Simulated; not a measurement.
# Cs4Li3Zn4S8: the cost of one run

Program: an electronic-structure code. Level of theory: DFT PBE, scalar-relativistic, plane waves, PAW. These are calculated values, not measurements.

3 further runs of the same task are left out: 2 that didn't finish, 1 set aside as unsound or not needed.

### Step 1. Starting point

The structure is monoclinic, space group C2 (No. 5). Conventional cell: a = 11.540 Å, b = 11.540 Å, c = 7.696 Å, α = 90.00°, β = 112.02°, γ = 90.00°. Cs (site symmetry 2) has 8 S at 3.67 Å and 4 Cs at 4.08 Å and 4 Li at 4.11 Å and 4 Zn at 4.11 Å as nearest neighbours. Cs (site symmetry 1) is surrounded by 8 S at 3.67 Å and 4 Cs at 4.08 Å and 4 Zn at 4.11 Å and 3 Li at 4.11 Å. Cs (site symmetry 2) has 8 S at 3.67 Å and 4 Cs at 4.08 Å and 2 Li at 4.11 Å and 4 Zn at 4.11 Å as nearest neighbours. Around Li (site symmetry 1) lie 4 S at 2.42 Å. Around Li (site symmetry 2) lie 4 S at 2.42 Å. Zn (site symmetry 2) is surrounded by 4 S at 2.42 Å. Zn (site symmetry 1) has 4 S at 2.42 Å as nearest neighbours. Only part of the 12 independent sites is listed.

The input asks for a charge of -1 e on the cell.

Coordinates:

```xyz
19
Lattice="-2.0401 -2.0401 -7.1348 0.0000 8.1603 0.0000 8.1603 0.0000 0.0000" Properties=species:S:1:pos:R:3 pbc="T T T"
Cs    4.0801    4.0801    0.0000
Cs    0.0000    4.0801    0.0000
Cs    4.0801    0.0000    0.0000
Cs    0.0000    0.0000    0.0000
Li    4.0801    6.1202   -3.5674
Li    0.0000    2.0401   -3.5674
Li    4.0801    2.0401   -3.5674
Zn    6.1202    0.0000   -3.5674
Zn    2.0401    0.0000   -3.5674
Zn    6.1202    4.0801   -3.5674
Zn    2.0401    4.0801   -3.5674
S     0.0000    0.0000   -4.8728
S     4.0801    0.0000   -4.8728
S     0.0000    4.0801   -4.8728
S     4.0801    4.0801   -4.8728
S     2.0401    2.0401   -2.2621
S     6.1202    2.0401   -2.2621
S     2.0401    6.1202   -2.2621
S     6.1202    6.1202   -2.2621
```

It goes back to an entry of the Materials Project, which need not be the stable form.

It is built from the cell relaxed beforehand with the same method (23.76 Å³/atom).

### Step 2. Setting up the jump

The supercell lacks one Li atom, at fractional position (0.500, 0.875, 0.125), and holds 19 atoms and a charge of -1 e on a uniform background. Atom 5 (Li), 4.08 Å away, is to jump into the empty site. The cell is fixed.

### Step 3. Relaxing around the vacancy

input.yaml reads:

```yaml
crystal:
  lattice:
    - [-2.0400633988, -2.0400633988, -7.1348169796]
    - [0.0, 8.1602535952, 0.0]
    - [8.1602535952, 0.0, 0.0]
  atoms:
    - { symbol: Cs, position: [0.0, 0.5, 0.5] }
    - { symbol: Cs, position: [0.0, 0.5, 0.0] }
    - { symbol: Cs, position: [0.0, 0.0, 0.5] }
    - { symbol: Cs, position: [0.0, 0.0, 0.0] }
    - { symbol: Li, position: [0.5, 0.875, 0.625] }
    - { symbol: Li, position: [0.5, 0.375, 0.125] }
    - { symbol: Li, position: [0.5, 0.375, 0.625] }
    - { symbol: Zn, position: [0.5, 0.125, 0.875] }
    - { symbol: Zn, position: [0.5, 0.125, 0.375] }
    - { symbol: Zn, position: [0.5, 0.625, 0.875] }
    - { symbol: Zn, position: [0.5, 0.625, 0.375] }
    - { symbol: S, position: [0.6829547863, 0.1707386966, 0.1707386966] }
    - { symbol: S, position: [0.6829547863, 0.1707386966, 0.6707386966] }
    - { symbol: S, position: [0.6829547863, 0.6707386966, 0.1707386966] }
    - { symbol: S, position: [0.6829547863, 0.6707386966, 0.6707386966] }
    - { symbol: S, position: [0.3170452137, 0.3292613034, 0.3292613034] }
    - { symbol: S, position: [0.3170452137, 0.3292613034, 0.8292613034] }
    - { symbol: S, position: [0.3170452137, 0.8292613034, 0.3292613034] }
    - { symbol: S, position: [0.3170452137, 0.8292613034, 0.8292613034] }
total_charge: -1
basis:
  ecutwfc: 420
kpoints:
  mp_grid: { grid: [4, 4, 4] }
hamiltonian:
  xc: pbe
scf:
  occupations: { method: gaussian, width: 0.05 }
output:
  forces: true
  stress: true
  eigenvalues: true
  write_density: true
  write_potential: true
  elf: true
  volumetric_format: npy
relax:
  adjacent_minimum: "off"
  f_tol: 0.02
  max_steps: 50
```

Launch:

```console
> dft run input.yaml --threads 4 --pin off --max-ram 9216MiB --backend cpu --events-out ev --progress --plain --runs-dir out
```

**Question.** How long does this run take on 4 threads of Arm Neoverse V2, shared host, and how much memory does it need?

About 2.5 min, with a peak of 1.8 GiB.
